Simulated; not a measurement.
# Ga2AsP: one candidate structure

Where does Ga2AsP go from the start given, LaInPd2 type (P6_3/mmc, No. 194)?


Computed with an electronic-structure code (DFT PBE, scalar-relativistic, plane waves, PAW, unless a step's input says otherwise).

### 1 The structure to begin with

The structure is hexagonal, space group P6_3/mmc (No. 194). Conventional cell: a = 4.604 Å, b = 4.604 Å, c = 9.272 Å, α = 90.00°, β = 90.00°, γ = 120.00°. Ga (site symmetry 3m) has 3 As at 2.75 Å and 4 Ga at 3.02 to 3.20 Å and 4 P at 3.03 to 3.10 Å as nearest neighbours. Around P (site symmetry -6m2) lie 8 Ga at 3.03 to 3.10 Å. As (site symmetry -3m) has 6 Ga at 2.75 Å as nearest neighbours.

As a file:

```
CELL_PARAMETERS angstrom
4.60374 0.00000 0.00000
-2.30187 3.98696 0.00000
0.00000 0.00000 9.27192
ATOMIC_POSITIONS crystal
Ga 0.33333 0.66667 0.57730
Ga 0.66667 0.33333 0.07730
Ga 0.33333 0.66667 0.92270
Ga 0.66667 0.33333 0.42270
P 0.33333 0.66667 0.25000
P 0.66667 0.33333 0.75000
As 0.00000 0.00000 0.00000
As 0.00000 0.00000 0.50000
```

This is candidate A: LaInPd2 type (P6_3/mmc, No. 194).

### 2 Quick check of gap, pressure and forces (candidate A)

Input file input.yaml:

```yaml
crystal:
  lattice:
    - [4.6037431829, 0.0, 0.0]
    - [-2.3018715914, 3.9869585488, 0.0]
    - [0.0, 0.0, 9.2719202838]
  atoms:
    - { symbol: Ga, position: [0.3333333333, 0.6666666667, 0.5773] }
    - { symbol: Ga, position: [0.6666666667, 0.3333333333, 0.0773] }
    - { symbol: Ga, position: [0.3333333333, 0.6666666667, 0.9227] }
    - { symbol: Ga, position: [0.6666666667, 0.3333333333, 0.4227] }
    - { symbol: P, position: [0.3333333333, 0.6666666667, 0.25] }
    - { symbol: P, position: [0.6666666667, 0.3333333333, 0.75] }
    - { symbol: As, position: [0.0, 0.0, 0.0] }
    - { symbol: As, position: [0.0, 0.0, 0.5] }
basis:
  ecutwfc: 420
kpoints:
  mp_grid: { grid: [6, 6, 2] }
hamiltonian:
  xc: pbe
scf:
  occupations: { method: gaussian, width: 0.1 }
  lower_state_search: "off"
output:
  forces: true
  stress: true
  eigenvalues: true
```

Started as:

```console
$ dft run input.yaml --threads 1 --pin off --max-ram 2560MiB --backend cpu --events-out ev --progress --plain --runs-dir out
```

Output, shortened:

```text
[...]
SCF converged after 9 iterations
Free energy (F): -26352.314746 eV
[...]
E sigma→0 (E₀):  -26352.299612 eV
Entropy (-TS):   -0.030269 eV (-3.784 meV/atom)
Fermi energy:    8.077895 eV
[...]
--- Forces (eV/Å), atoms counted from 1 ---
  atom   1  Ga    -0.00000000    -0.00000000     0.65433133
  atom   2  Ga     0.00000000     0.00000000     0.65433133
  atom   3  Ga     0.00000000    -0.00000000    -0.65433133
  atom   4  Ga     0.00000000     0.00000000    -0.65433133
  atom   5  P      0.00000000     0.00000000     0.00000000
  atom   6  P      0.00000000    -0.00000000     0.00000000
  atom   7  As     0.00000000    -0.00000000     0.00000000
  atom   8  As     0.00000000    -0.00000000     0.00000000
[...]
--- Stress (GPa, compression-positive) ---
       -3.116100       0.000000       0.000000
       -0.000000      -3.116100       0.000000
        0.000000       0.000000      -6.497927
  P = ⅓ Tr σ = -4.2434 GPa (-42.434 kbar)
--- Band table (eV; the first three rows and the last of 14) ---
[...]
```

Wall time 7.9 s (1 thread of Intel Xeon Platinum 8259CL at 2.50GHz (Skylake/Cascade Lake), shared host); peak memory 0.53 GiB.

Read-out: pressure -4.2 GPa, largest force 0.65 eV/Å, gap on this mesh none (metal). Stress or forces are large, so a loose relaxation on a coarse mesh comes first.

### 3 Coarse relaxation (candidate A)

input.yaml: that of step 2 with these lines changed.

```diff
@@ -27 +27,6 @@
   eigenvalues: true
+relax:
+  adjacent_minimum: "off"
+  f_tol: 0.04
+  max_steps: 70
+  cell: { stress_tol: 0.4 }
```

Started as:

```console
$ dft run input.yaml --threads 1 --pin off --max-ram 2560MiB --backend cpu --events-out ev --progress --plain --runs-dir out
```

Output:

```text
Warning: RAYON_NUM_THREADS=1 ignored (pool sized by the plan → 1); use --threads N
Engine: dft, x86_64-unknown-linux-gnu
Pseudopotentials: kind: paw
Pseudopotential: Ga, paw, valence charge 13, recommended cutoff 420 eV (normal), Ga.paw
Pseudopotential: P, paw, valence charge 5, recommended cutoff 420 eV (normal), P.paw
Pseudopotential: As, paw, valence charge 15, recommended cutoff 420 eV (normal), As.paw
Functional definition: PBE
  parameter kappa = 0.804
  parameter beta = 0.06672455060314922
  exchange = pbe_x(kappa = kappa, mu = beta*pi^2/3)
  correlation = pbe_c(beta = beta)
Crystal: 8 atoms, lattice volume = 170.185 Å³
Basis set: ecut = 420 eV, 3361 PW (Γ), exchange–correlation on 64×64×128 points (8 copies of the dense FFT grid, shifted against one another)
Bands: 56, of which v1, the nominal top of the filled ones, is band 46 counted from 1 (45 counted from 0)
Symmetry: 24 space group operations
Space group: P63/mmc (ITA 194), of the structure as read, at distance tolerance 5.5e-5 Å
k-points: 14 of 72
Non-local potential: Ga, projectors of the file, l = 0: 2, l = 1: 2, l = 2: 3, l = 3: 1
Non-local potential: P, projectors of the file, l = 0: 2, l = 1: 2, l = 2: 2
Non-local potential: As, projectors of the file, l = 0: 2, l = 1: 2, l = 2: 3, l = 3: 1
PAW form: soft (Blöchl's): semilocal exchange-correlation on the pseudo side does not see the compensation charge
PAW one-centre angular grid: Ga, 590 points (default); XC on 64 Gauss nodes
PAW one-centre angular grid: P, 110 points (default); XC on 64 Gauss nodes
PAW one-centre angular grid: As, 590 points (default); XC on 64 Gauss nodes
Initial density: superposition of atomic densities (neutral atoms: chi_scale 0, normalization atom), corrected by the library's trained network
Initial wavefunctions: pseudopotential atomic-orbital guess
Functional: x = pbe(κ = 0.804, μ = 0.2195149727645171), c = pbe(β = 0.06672455060314922)
SCF iter   1: F=—  HF=-26352.324132 eV  |F-HF|=—  |Δ(HF+E_count)|=         —  Δρ=3.04e-3  dr2=3.47e-2  ethr=1.77e-3  ⟨swp⟩=6.9  Hψ=3032  notcnv=0  defer=2
preconditioner: auto → Kerker (q_TF=auto, 2.462 Å⁻¹)  [metal: Δε(μ)=0.049 eV  Ē_g=12.960 eV  σ=0.100 eV  W_gap=0.27  n_scr=36 (ndim 8)  ℏωp=24.2 eV  f_vac=0.008  D(μ)=6.18/eV (n_scr^D=36)]
SCF iter   2: F=—  HF=-26352.315771 eV  |F-HF|=—  |Δ(HF+E_count)|=   8.36e-3  Δρ=1.48e-3  dr2=6.15e-3  ethr=3.77e-5  ⟨swp⟩=2.0  Hψ=975  notcnv=0  defer=2
SCF iter   3: F=—  HF=-26352.314894 eV  |F-HF|=—  |Δ(HF+E_count)|=   8.77e-4  Δρ=5.14e-4  dr2=5.63e-4  ethr=6.68e-6  ⟨swp⟩=3.0  Hψ=1278  notcnv=0  defer=2
SCF iter   4: F=—  HF=-26352.314727 eV  |F-HF|=—  |Δ(HF+E_count)|=   1.67e-4  Δρ=2.59e-4  dr2=2.02e-4  ethr=6.12e-7  ⟨swp⟩=2.1  Hψ=1281  notcnv=0  defer=2
SCF iter   5: F=—  HF=-26352.314692 eV  |F-HF|=—  |Δ(HF+E_count)|=   3.54e-5  Δρ=1.04e-4  dr2=4.04e-5  ethr=2.20e-7  ⟨swp⟩=2.0  Hψ=1252  notcnv=0  defer=2
SCF iter   6: F=—  HF=-26352.314744 eV  |F-HF|=—  |Δ(HF+E_count)|=   5.20e-5  Δρ=4.08e-5  dr2=5.51e-6  ethr=4.39e-8  ⟨swp⟩=2.1  Hψ=944  notcnv=0  defer=2
SCF iter   7: F=—  HF=-26352.314746 eV  |F-HF|=—  |Δ(HF+E_count)|=   1.84e-6  Δρ=1.93e-5  dr2=9.04e-7  ethr=5.99e-9  ⟨swp⟩=2.0  Hψ=1396  notcnv=0  defer=2
SCF iter   8: F=—  HF=-26352.314746 eV  |F-HF|=—  |Δ(HF+E_count)|=   5.93e-7  Δρ=7.13e-6  dr2=1.14e-7  ethr=9.82e-10  ⟨swp⟩=2.0  Hψ=1398  notcnv=0  defer=2
SCF iter   9: F=-26352.314746 eV  HF=-26352.314746 eV  |F-HF|=6.84e-10  |Δ(HF+E_count)|=   6.00e-8  Δρ=1.63e-6  dr2=6.90e-9  ethr=1.09e-10  ⟨swp⟩=10.1  Hψ=3496  notcnv=0
SCF 1 converged in 9 iterations: F = -26352.314746 eV  dr2 = 6.90e-9
relax step   1: F+E_penalty+E_count = -26352.31474638 eV  Δ(F+E_penalty+E_count) = +0.000e0 eV  max|allowed force component| = 6.543e-1 eV/Å  Δτ_max = 0.0000 Å  P = -4.243 GPa  Ω = 170.185 Å³  (9 SCF iters, dr2 threshold 1.00e-7 eV, accepted)
[... from here on, the SCF cycles and remarks between the steps are left out ...]
relax step   2: F+E_penalty+E_count = -26352.92609505 eV  Δ(F+E_penalty+E_count) = -6.113e-1 eV  max|allowed force component| = 3.245e-1 eV/Å  Δτ_max = 0.1373 Å  P = -2.003 GPa  Ω = 157.167 Å³  energy of the carried Pulay correction = +2.715e-3 eV  (8 SCF iters, dr2 threshold 8.00e-7 eV, accepted)
relax step   3: F+E_penalty+E_count = -26352.94186150 eV  Δ(F+E_penalty+E_count) = -1.577e-2 eV  max|allowed force component| = 5.317e-1 eV/Å  Δτ_max = 0.1369 Å  P = +1.809 GPa  Ω = 147.300 Å³  energy of the carried Pulay correction = +4.922e-3 eV  (8 SCF iters, dr2 threshold 8.00e-7 eV, accepted)
relax step   4: F+E_penalty+E_count = -26353.01782580 eV  Δ(F+E_penalty+E_count) = -7.596e-2 eV  max|allowed force component| = 1.388e-1 eV/Å  Δτ_max = 0.0754 Å  P = -0.013 GPa  Ω = 151.611 Å³  energy of the carried Pulay correction = +3.941e-3 eV  (7 SCF iters, dr2 threshold 8.00e-7 eV, accepted)
relax step   5: F+E_penalty+E_count = -26353.02816969 eV  Δ(F+E_penalty+E_count) = -1.034e-2 eV  max|allowed force component| = 3.862e-2 eV/Å  Δτ_max = 0.0250 Å  P = -0.181 GPa  Ω = 152.030 Å³  energy of the carried Pulay correction = +3.847e-3 eV  (5 SCF iters, dr2 threshold 8.00e-7 eV, accepted)
relax step   6: F+E_penalty+E_count = -26353.04723197 eV  Δ(F+E_penalty+E_count) = -1.906e-2 eV  max|allowed force component| = 4.791e-2 eV/Å  Δτ_max = 0.0406 Å  P = -0.039 GPa  Ω = 152.005 Å³  energy of the carried Pulay correction = +3.853e-3 eV  (9 SCF iters, accepted)
relax step   7: F+E_penalty+E_count = -26353.21973738 eV  Δ(F+E_penalty+E_count) = -1.725e-1 eV  max|allowed force component| = 8.611e-3 eV/Å  Δτ_max = 0.0569 Å  P = -0.167 GPa  Ω = 152.749 Å³  energy of the carried Pulay correction = +3.687e-3 eV  (8 SCF iters, dr2 threshold 8.00e-7 eV, accepted)
relax step   8: F+E_penalty+E_count = -26353.79455240 eV  Δ(F+E_penalty+E_count) = -5.748e-1 eV  max|allowed force component| = 2.270e-1 eV/Å  Δτ_max = 0.0530 Å  P = +0.002 GPa  Ω = 151.569 Å³  energy of the carried Pulay correction = +3.950e-3 eV  (8 SCF iters, dr2 threshold 8.00e-7 eV, accepted)
relax step   9: F+E_penalty+E_count = -26354.46014848 eV  Δ(F+E_penalty+E_count) = -6.656e-1 eV  max|allowed force component| = 1.575e-1 eV/Å  Δτ_max = 0.0664 Å  P = +0.535 GPa  Ω = 149.201 Å³  energy of the carried Pulay correction = +4.486e-3 eV  (8 SCF iters, dr2 threshold 8.00e-7 eV, accepted)
relax step  10: F+E_penalty+E_count = -26354.96549271 eV  Δ(F+E_penalty+E_count) = -5.053e-1 eV  max|allowed force component| = 1.013e-1 eV/Å  Δτ_max = 0.0015 Å  P = +1.485 GPa  Ω = 146.592 Å³  energy of the carried Pulay correction = +5.086e-3 eV  (8 SCF iters, dr2 threshold 8.00e-7 eV, accepted)
relax step  11: F+E_penalty+E_count = -26355.23489485 eV  Δ(F+E_penalty+E_count) = -2.694e-1 eV  max|allowed force component| = 1.823e-1 eV/Å  Δτ_max = 0.0294 Å  P = +0.220 GPa  Ω = 147.828 Å³  energy of the carried Pulay correction = +4.800e-3 eV  (6 SCF iters, dr2 threshold 8.00e-7 eV, accepted)
relax step  12: F+E_penalty+E_count = -26355.33288865 eV  Δ(F+E_penalty+E_count) = -9.799e-2 eV  max|allowed force component| = 2.353e-1 eV/Å  Δτ_max = 0.0157 Å  P = +0.197 GPa  Ω = 145.767 Å³  energy of the carried Pulay correction = +5.277e-3 eV  (7 SCF iters, dr2 threshold 8.00e-7 eV, accepted)
relax step  13: F+E_penalty+E_count = -26355.34225553 eV  Δ(F+E_penalty+E_count) = -9.367e-3 eV  max|allowed force component| = 1.044e-1 eV/Å  Δτ_max = 0.0283 Å  P = +0.551 GPa  Ω = 145.130 Å³  energy of the carried Pulay correction = +5.426e-3 eV  (7 SCF iters, dr2 threshold 8.00e-7 eV, accepted)
relax step  14: F+E_penalty+E_count = -26355.34630898 eV  Δ(F+E_penalty+E_count) = -4.053e-3 eV  max|allowed force component| = 1.108e-2 eV/Å  Δτ_max = 0.0047 Å  P = -0.122 GPa  Ω = 146.074 Å³  energy of the carried Pulay correction = +5.206e-3 eV  (6 SCF iters, dr2 threshold 8.00e-7 eV, accepted)
relax step  15: F+E_penalty+E_count = -26355.52872253 eV  Δ(F+E_penalty+E_count) = -1.824e-1 eV  max|allowed force component| = 1.536e-3 eV/Å  Δτ_max = 0.0000 Å  P = +1.433 GPa  Ω = 146.074 Å³  stress off target by 4.67e0 GPa  SCF on the basis re-selected at this cell (its energy is not comparable with the rows above)  (8 SCF iters)
relax step  16: F+E_penalty+E_count = -26355.71327354 eV  Δ(F+E_penalty+E_count) = -1.846e-1 eV  max|allowed force component| = 1.533e-1 eV/Å  Δτ_max = 0.0103 Å  P = +1.368 GPa  Ω = 145.622 Å³  energy of the carried Pulay correction = +1.161e-4 eV  (8 SCF iters, dr2 threshold 8.00e-7 eV, accepted)
relax step  17: F+E_penalty+E_count = -26355.80401942 eV  Δ(F+E_penalty+E_count) = -9.075e-2 eV  max|allowed force component| = 2.932e-2 eV/Å  Δτ_max = 0.0294 Å  P = +0.936 GPa  Ω = 146.129 Å³  energy of the carried Pulay correction = -1.957e-5 eV  (8 SCF iters, dr2 threshold 8.00e-7 eV, accepted)
relax step  18: F+E_penalty+E_count = -26355.81024715 eV  Δ(F+E_penalty+E_count) = -6.228e-3 eV  max|allowed force component| = 4.618e-2 eV/Å  Δτ_max = 0.0111 Å  P = +0.092 GPa  Ω = 147.715 Å³  energy of the carried Pulay correction = -4.339e-4 eV  (6 SCF iters, dr2 threshold 8.00e-7 eV, accepted)
relax step  19: F+E_penalty+E_count = -26355.81114244 eV  Δ(F+E_penalty+E_count) = -8.953e-4 eV  max|allowed force component| = 1.614e-2 eV/Å  Δτ_max = 0.0071 Å  P = -0.241 GPa  Ω = 148.291 Å³  energy of the carried Pulay correction = -5.827e-4 eV  (6 SCF iters, dr2 threshold 1.33e-7 eV, accepted)
relax step  20: F+E_penalty+E_count = -26355.81394294 eV  Δ(F+E_penalty+E_count) = -2.800e-3 eV  max|allowed force component| = 1.569e-2 eV/Å  Δτ_max = 0.0000 Å  P = -0.203 GPa  Ω = 148.291 Å³  stress off target by 2.64e-1 GPa  SCF on the basis re-selected at this cell (its energy is not comparable with the rows above)  (6 SCF iters)
basis re-selected at this cell: Δ(F+E_penalty+E_count) = -2.800e-3 eV, ΔP = +0.038 GPa vs the last step (what re-selecting the basis moved, of the pressure what is left beyond the Pulay correction that the steps carried, after the strain that the cell walked since its last selection, with what the two solves' SCF thresholds leave and, on support functions, any second-order correction that the steps lacked; it is no measure of the basis error at this ecutwfc). The dense FFT grid was sized anew with the basis: this SCF ran on 25×25×90 points, the steps before it on 27×27×80, so part of this shift can come from that change (see relax.cell in the input reference). This SCF's stress stands 2.64e-1 GPa from its target on what of the cell is left free (relax.cell.stress_tol is 4.00e-1 GPa) and its largest allowed force component is 1.57e-2 eV/Å (relax.f_tol is 4.00e-2 eV/Å): within both
SCF converged after 6 iterations
Free energy (F): -26355.813943 eV
Harris-Foulkes:  -26355.813943 eV  (|F-HF|=4.18e-10)
Internal energy: -26355.799315 eV  (E = F + TS)
E sigma→0 (E₀):  -26355.806629 eV
Entropy (-TS):   -0.014628 eV (-1.829 meV/atom)
Fermi energy:    9.602643 eV
--- Per-component energies (eV) ---
  E_band       = -575.114945
  E_kinetic    = 804.691115
  E_local      = -11280.145100  (includes V_loc(G=0)·N_el)
  E_nonlocal   = 424.158199
  E_hartree    = 5589.930500
  E_xc         = -556.654448
  E_vxc        = -510.471385  (∫ρ·V_xc dr)
  E_paw        = -12762.560763  (= ΣΔE_a)
  E_vpaw       = -1193.208930  (= ΣTr[D̂ρ^β])
  E_aug_tail   = -0.000457  (compensation charges beyond the density's cutoff)
  E_ewald      = -8575.218360
  E_smearing   = -0.014628  (= −TS)
  E_closure    = 0.000000  (closes the sum)
  Σ components = -26355.813943   (vs F -26355.813943, Δ=0.00e0)
--- Forces (eV/Å), atoms counted from 1 ---
  atom   1  Ga     0.00000000    -0.00000000     0.01569189
  atom   2  Ga    -0.00000000     0.00000000     0.01569189
  atom   3  Ga    -0.00000000    -0.00000000    -0.01569189
  atom   4  Ga    -0.00000000     0.00000000    -0.01569189
  atom   5  P      0.00000000    -0.00000000     0.00000000
  atom   6  P      0.00000000     0.00000000     0.00000000
  atom   7  As     0.00000000     0.00000000    -0.00000000
  atom   8  As    -0.00000000    -0.00000000     0.00000000
  max |Σ_I F_I| component: 3.24e-17 eV/Å
--- Stress (GPa, compression-positive) ---
       -0.264446      -0.000000       0.000000
        0.000000      -0.264446       0.000000
        0.000000       0.000000      -0.079912
  P = ⅓ Tr σ = -0.2029 GPa (-2.029 kbar)
--- Band table (eV; the first three rows and the last of 14) ---
  k-point 0: bands = ["-25.8521", "-25.8521", "-25.8521", "-25.8521", "-25.8168", "-25.8168", "-25.8168", "-25.8168", "-25.8024", "-25.8024", "-5.0944", "-5.0871", "-5.0796", "-5.0796", "-5.0708", "-5.0708", "-5.0430", "-5.0430", "-5.0330", "-5.0330", "-5.0211", "-5.0211", "-5.0148", "-5.0148", "-4.9879", "-4.9879", "-4.9848", "-4.9835", "-4.9803", "-4.9803", "-3.4728", "-2.7595", "-2.6538", "-1.2927", "1.7572", "4.5851", "4.7810", "9.0686", "9.5395", "9.5395", "9.5539", "9.5539", "9.8474", "10.4012", "10.4012", "10.4365", "10.4365", "12.0218", "12.7677", "13.0247", "13.8445", "13.8445", "14.2165", "14.2165", "15.0665", "15.0665"]
[... 3 lines left out ...]
--- Relaxed structure (18 steps of the walk, 18 accepted, 2 SCFs on fresh bases) ---
  F+E_penalty+E_count = -26355.81394294 eV   max|allowed force component| = 1.569e-2 eV/Å   (the final SCF, on the basis selected at the relaxed cell)
  cell:  # Å, volume = 148.2906 Å³
    - [3.6568247836195127, -2.2929911045677517e-11, 0.0]
    - [-1.8284123917898985, 3.166903159814496, 0.0]
    - [0.0, 0.0, 12.80485658191928]
  atoms:
    - { symbol: Ga, position: [0.33333333333333337, 0.6666666666666667, 0.6333942078428945] }
    - { symbol: Ga, position: [0.6666666666666667, 0.3333333333333333, 0.1333942078428944] }
    - { symbol: Ga, position: [0.33333333333333337, 0.6666666666666667, 0.8666057921571055] }
    - { symbol: Ga, position: [0.6666666666666667, 0.3333333333333333, 0.36660579215710565] }
    - { symbol: P, position: [0.33333333333333337, 0.6666666666666667, 0.25] }
    - { symbol: P, position: [0.6666666666666667, 0.3333333333333333, 0.75] }
    - { symbol: As, position: [3.6592646730280992e-34, 6.015574540061773e-34, 6.080564893094625e-19] }
    - { symbol: As, position: [-9.539841560380023e-35, 5.713663647178419e-34, 0.5] }
```

Wall time 2.7 min (1 thread of Intel Xeon Platinum 8259CL at 2.50GHz (Skylake/Cascade Lake), shared host); peak memory 0.56 GiB.

Step by step:

```
step  energy from step 1 (eV/cell)  largest force component (eV/Å)  pressure (GPa)  volume (Å³)
   1                        0.0000                          0.6543           -4.24       170.19
   2                       -0.6113                          0.3245           -2.00       157.17
   3                       -0.6271                          0.5317            1.81       147.30
   4                       -0.7031                          0.1388           -0.01       151.61
   5                       -0.7134                          0.0386           -0.18       152.03
   6                       -0.7325                          0.0479           -0.04       152.00
   7                       -0.9050                          0.0086           -0.17       152.75
   8                       -1.4798                          0.2270            0.00       151.57
   9                       -2.1454                          0.1575            0.54       149.20
  10                       -2.6507                          0.1013            1.48       146.59
  11                       -2.9201                          0.1823            0.22       147.83
  12                       -3.0181                          0.2353            0.20       145.77
  13                       -3.0275                          0.1044            0.55       145.13
  14                       -3.0316                          0.0111           -0.12       146.07
  15                       -3.2140                          0.0015            1.43       146.07
  16                       -3.3985                          0.1533            1.37       145.62
  17                       -3.4893                          0.0293            0.94       146.13
  18                       -3.4955                          0.0462            0.09       147.71
  19                       -3.4964                          0.0161           -0.24       148.29
  20                       -3.4992                          0.0157           -0.20       148.29
```

Step 1 is the start. Steps 15, 20 each repeat the geometry before them on a plane-wave basis chosen anew, so the energy can jump there without any move.

|  | before | after | change |
| --- | --- | --- | --- |
| a (Å) | 4.604 | 3.657 | -20.6 % |
| b (Å) | 4.604 | 3.657 | -20.6 % |
| c (Å) | 9.272 | 12.805 | +38.1 % |
| volume (Å³/atom) | 21.27 | 18.54 | -12.9 % |
| shortest distance (Å) | 2.753 | 2.586 | -6.1 % |
| space group (0.01 Å) | P6_3/mmc | P6_3/mmc | same |

Forces and stress were held to the start's 24 operations: a distortion of lower symmetry was not tested.

(Continued in part 2 of 2.)
